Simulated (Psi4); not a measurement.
# C4F6 (SMILES FC(F)=C(F)C(F)=C(F)F) at TPSS/def2-SVP

Aim: the vertical ionisation energy of C4F6 at TPSS/def2-SVP, from 2 runs. 

The results are computed with Psi4 1.11.

**1. The molecule**

C4F6 has 10 atoms, charge 0, and is taken as a singlet. As SMILES, `FC(F)=C(F)C(F)=C(F)F`. Geometry: relaxed at PBE0-D4/def2-TZVP. This is one conformer, not always the lowest.

Bond lengths: F1–C2 1.305 Å, C2–F3 1.305 Å, C2–C4 1.331 Å, C4–F5 1.337 Å, C4–C6 1.449 Å, C6–F7 1.337 Å, C6–C8 1.331 Å, C8–F9 1.305 Å, C8–F10 1.305 Å. Some angles: F1–C2–F3 112.3°, F1–C2–C4 123.7°, F3–C2–C4 124.0°, C2–C4–F5 118.1°, C2–C4–C6 125.1°, F5–C4–C6 116.8°, C4–C6–F7 116.8°, C4–C6–C8 125.1°, F7–C6–C8 118.1°, C6–C8–F9 124.0°.

**2. Energy and forces at TPSS/def2-SVP**

Contents of calc.in:

```
memory 2200 MB

molecule molecule1 {
  F
  C 1 1.304684
  F 2 1.305356 1 112.32866
  C 2 1.330511 1 123.67031 3 179.26539
  F 4 1.337332 2 118.08758 1 3.42678
  C 4 1.448645 2 125.05458 1 -174.60949
  F 6 1.337337 4 116.83114 2 32.77256
  C 6 1.330504 7 118.08561 4 -178.19974
  F 8 1.305364 6 123.99728 7 -177.39507
  F 8 1.304674 9 112.32817 6 179.25987
  symmetry c1
}

set {
  puream               true
  e_convergence        1e-09
  d_convergence        1e-08
  scf_type             pk
  dft_radial_points    99
  dft_spherical_points 590
}

e, wfn = gradient("tpss/def2-SVP", return_wfn=True)
oeprop(wfn, "MULLIKEN_CHARGES", "DIPOLE", "WIBERG_LOWDIN_INDICES")
print_variables()
```

Started as:

```console
psi4 -i calc.in -o calc.out -n 1
```

calc.out:

```text
[...]
  Running in c1 symmetry.
[...]
  Nuclear repulsion =  564.449344979433704
[...]
  Multiplicity = 1
[...]
  Nalpha       = 39
  Nbeta        = 39
[...]
    Number of basis functions: 140
[...]
   @RKS iter   1:  -750.69651217264425    2.49723e-01   4.43090e-03 DIIS/ADIIS
[...]
   @RKS iter  13:  -750.87867496886020   -4.54747e-12   2.50899e-09 DIIS
[...]
    Orbital Energies [Eh]
    ---------------------
    Doubly Occupied:
       1A    -24.478445     2A    -24.478397     3A    -24.476768
       4A    -24.476766     5A    -24.449087     6A    -24.449083
       7A    -10.177841     8A    -10.177811     9A    -10.108180
      10A    -10.108024    11A     -1.221599    12A     -1.220786
      13A     -1.163641    14A     -1.161397    15A     -1.154679
      16A     -1.147965    17A     -0.772803    18A     -0.722224
      19A     -0.620261    20A     -0.589276    21A     -0.562444
      22A     -0.554224    23A     -0.534070    24A     -0.525032
      25A     -0.499995    26A     -0.493275    27A     -0.488287
      28A     -0.431415    29A     -0.419161    30A     -0.418628
      31A     -0.413542    32A     -0.409127    33A     -0.408528
      34A     -0.393159    35A     -0.388107    36A     -0.383959
[...]
  @RKS Final Energy:  -750.87867496886020
   => Energetics <=
    Nuclear Repulsion Energy =            564.4493449794337039
    One-Electron Energy =               -2162.2553824449373678
    Two-Electron Energy =                 931.4697957370719905
    DFT Exchange-Correlation Energy =     -84.5424332404283660
    Empirical Dispersion Energy =           0.0000000000000000
    VV10 Nonlocal Energy =                  0.0000000000000000
    Total Energy =                       -750.8786749688601958
[...]
  -Total Gradient:
     Atom            X                  Y                   Z
    ------   -----------------  -----------------  -----------------
       1       -0.000424348690    -0.000726334170     0.017033144550
       2        0.000532820810     0.006691392096     0.004443120435
       3        0.000110415512     0.015658932796    -0.007291704444
       4       -0.000574608190    -0.008878883791    -0.012227743501
       5        0.001234397912    -0.013056203905     0.007079482351
       6       -0.003693981167     0.007523348245     0.012593167115
       7       -0.007622600978     0.011014420474    -0.006529427492
       8        0.003604869114    -0.005385173898    -0.004790597488
       9        0.010232293116    -0.012346948388     0.006405710407
      10       -0.003387481262    -0.000490818449    -0.016716180260
[...]
 Multipole Moments:
 ------------------------------------------------------------------------------------
     Multipole            Electronic (a.u.)      Nuclear  (a.u.)        Total (a.u.)
 ------------------------------------------------------------------------------------
 L = 1.  Multiply by 2.5417464519 to convert [e a0] to [Debye]
 Dipole X            :         -0.1404141            0.0474612           -0.0929528
 Dipole Y            :         -0.0448892            0.0151731           -0.0297161
 Dipole Z            :          0.0120285           -0.0040757            0.0079529
 Magnitude           :                                                    0.0979108
[...]
  Mulliken Charges: (a.u.)
   Center  Symbol    Alpha    Beta     Spin     Total
       1     F     4.55904  4.55904  0.00000 -0.11809
       2     C     2.83429  2.83429  0.00000  0.33142
       3     F     4.55848  4.55848  0.00000 -0.11696
       4     C     2.96134  2.96134  0.00000  0.07733
       5     F     4.58685  4.58685  0.00000 -0.17369
       6     C     2.96134  2.96134  0.00000  0.07732
       7     F     4.58685  4.58685  0.00000 -0.17370
       8     C     2.83429  2.83429  0.00000  0.33142
       9     F     4.55848  4.55848  0.00000 -0.11697
      10     F     4.55904  4.55904  0.00000 -0.11808
[...]
```

Wall time 58 s (1 thread of Intel Xeon 6975P-C (Granite Rapids), shared host); peak memory 1.1 GiB.

**3. The doublet cation, same level**

Contents of c4f6.xyz:

```xyz
10
C4F6
F     -2.053810     1.662800     1.377130
C     -0.968210     0.957120     1.216850
F     -0.221410     0.945930     2.287420
C     -0.667650     0.310880     0.093330
F     -1.492030     0.446590    -0.950910
C      0.469880    -0.568880    -0.081660
F      0.861420    -1.269360     0.988150
C      1.122480    -0.755840    -1.225950
F      0.870130    -0.099570    -2.325770
F      2.079220    -1.629640    -1.378580
```

Contents of calc.py:

```python
import psi4

psi4.set_memory('2200 MB')
psi4.set_num_threads(1)
psi4.core.set_output_file('psi4.out', False)

with open('c4f6.xyz') as f:
    atoms = ''.join(f.readlines()[2:])
geom = psi4.geometry('1 2\n' + atoms + 'symmetry c1\nno_reorient\nno_com')

psi4.set_options({
    'basis': 'def2-SVP',
    'reference': 'uks',
    'puream': True,
    'e_convergence': 1e-09,
    'd_convergence': 1e-08,
    'scf_type': 'pk',
    'dft_radial_points': 99,
    'dft_spherical_points': 590,
    'maxiter': 100,
})

result, w = psi4.gradient("TPSS", molecule=geom, return_wfn=True)
psi4.oeprop(w, "QUADRUPOLE", "DIPOLE", "MULLIKEN_CHARGES", title="TPSS")
print('gradient / Eh bohr^-1')
print(result.np.round(6))
print(f'energy = {w.energy():.10f} Eh')
```

Started as:

```console
python calc.py
```

psi4.out (excerpt; [...] marks lines left out):

```text
[...]
  Running in c1 symmetry.
[...]
  Nuclear repulsion =  564.449320957718328
[...]
  Multiplicity = 2
[...]
  Nalpha       = 39
  Nbeta        = 38
[...]
    Number of basis functions: 140
[...]
   @UKS iter   1:  -750.46354616173949    4.82688e-01   3.23958e-03 ADIIS/DIIS
[...]
   @UKS iter  15:  -750.55578525522458   -3.06954e-12   3.11733e-09 DIIS
[...]
   @S^2 Observed:                7.523678764E-01
[...]
  @UKS Final Energy:  -750.55578525522458
   => Energetics <=
    Nuclear Repulsion Energy =            564.4493209577183279
    One-Electron Energy =               -2144.1293882301506528
    Two-Electron Energy =                 913.2012589811614589
    DFT Exchange-Correlation Energy =     -84.0769769639536833
    Empirical Dispersion Energy =           0.0000000000000000
    VV10 Nonlocal Energy =                  0.0000000000000000
    Total Energy =                       -750.5557852552245777
[...]
  -Total Gradient:
     Atom            X                  Y                   Z
    ------   -----------------  -----------------  -----------------
       1       -0.015092732726     0.010856160094     0.009632516547
       2        0.027654081266    -0.044572133574    -0.084174461209
       3        0.004359171950     0.003577311692     0.015952727298
       4       -0.012749383284     0.038542804120     0.072497774669
       5       -0.008843104227    -0.004630139049    -0.009461711470
       6        0.037330599089    -0.006470909949    -0.073957381366
       7       -0.001742493166    -0.009187062226     0.010086330152
       8       -0.046518724683     0.019949533590     0.085302455754
       9        0.001615689262     0.004218389943    -0.016311364520
      10        0.013978602527    -0.012294746395    -0.009566362959
[...]
 Multipole Moments:
[...]
  Mulliken Charges: (a.u.)
   Center  Symbol    Alpha    Beta     Spin     Total
       1     F     4.53498  4.48352  0.05145 -0.01850
       2     C     2.87006  2.65554  0.21452  0.47441
       3     F     4.53790  4.49114  0.04676 -0.02904
       4     C     2.99107  2.84946  0.14161  0.15946
       5     F     4.56599  4.52033  0.04566 -0.08633
       6     C     2.99108  2.84947  0.14161  0.15945
       7     F     4.56600  4.52034  0.04566 -0.08633
       8     C     2.87006  2.65554  0.21452  0.47440
       9     F     4.53790  4.49114  0.04676 -0.02904
      10     F     4.53497  4.48352  0.05145 -0.01849
[...]
```

On the terminal:

```text
gradient / Eh bohr^-1
[[-0.015093  0.010856  0.009633]
 [ 0.027654 -0.044572 -0.084174]
 [ 0.004359  0.003577  0.015953]
 [-0.012749  0.038543  0.072498]
 [-0.008843 -0.00463  -0.009462]
 [ 0.037331 -0.006471 -0.073957]
 [-0.001742 -0.009187  0.010086]
 [-0.046519  0.01995   0.085302]
 [ 0.001616  0.004218 -0.016311]
 [ 0.013979 -0.012295 -0.009566]]
energy = -750.5557852552 Eh
```

Wall time 95 s (1 thread of Intel Xeon 6975P-C (Granite Rapids), shared host); peak memory 1.1 GiB.

**4. What came out**

Level: TPSS/def2-SVP.

| quantity | value |
| --- | --- |
| singlet C4F6: total energy | -750.87867 Eh |
| singlet C4F6: dipole moment | 0.25 D |
| singlet C4F6: HOMO energy | -5.69 eV |
| singlet C4F6: LUMO energy | -1.55 eV |
| singlet C4F6: HOMO–LUMO gap | 4.14 eV |
| singlet C4F6: largest force on an atom | 0.888 eV/Å |
| doublet cation: total energy | -750.55579 Eh |
| doublet cation: HOMO energy (highest over α and β) | -12.59 eV |
| doublet cation: LUMO energy (lowest over α and β) | -11.87 eV |
| doublet cation: ⟨S²⟩ | 0.752 |
| doublet cation: largest force on an atom | 5.101 eV/Å |
| vertical ionisation energy (to the doublet cation) | 8.786 eV |

In words: Removing an electron at fixed nuclei costs 8.79 eV (203 kcal/mol). The largest force (singlet C4F6) is 0.89 eV/Å: the shape isn't a stationary point for this species at this level. The negative HOMO energy of the first species, 5.69 eV, lies 3.10 eV below that difference.
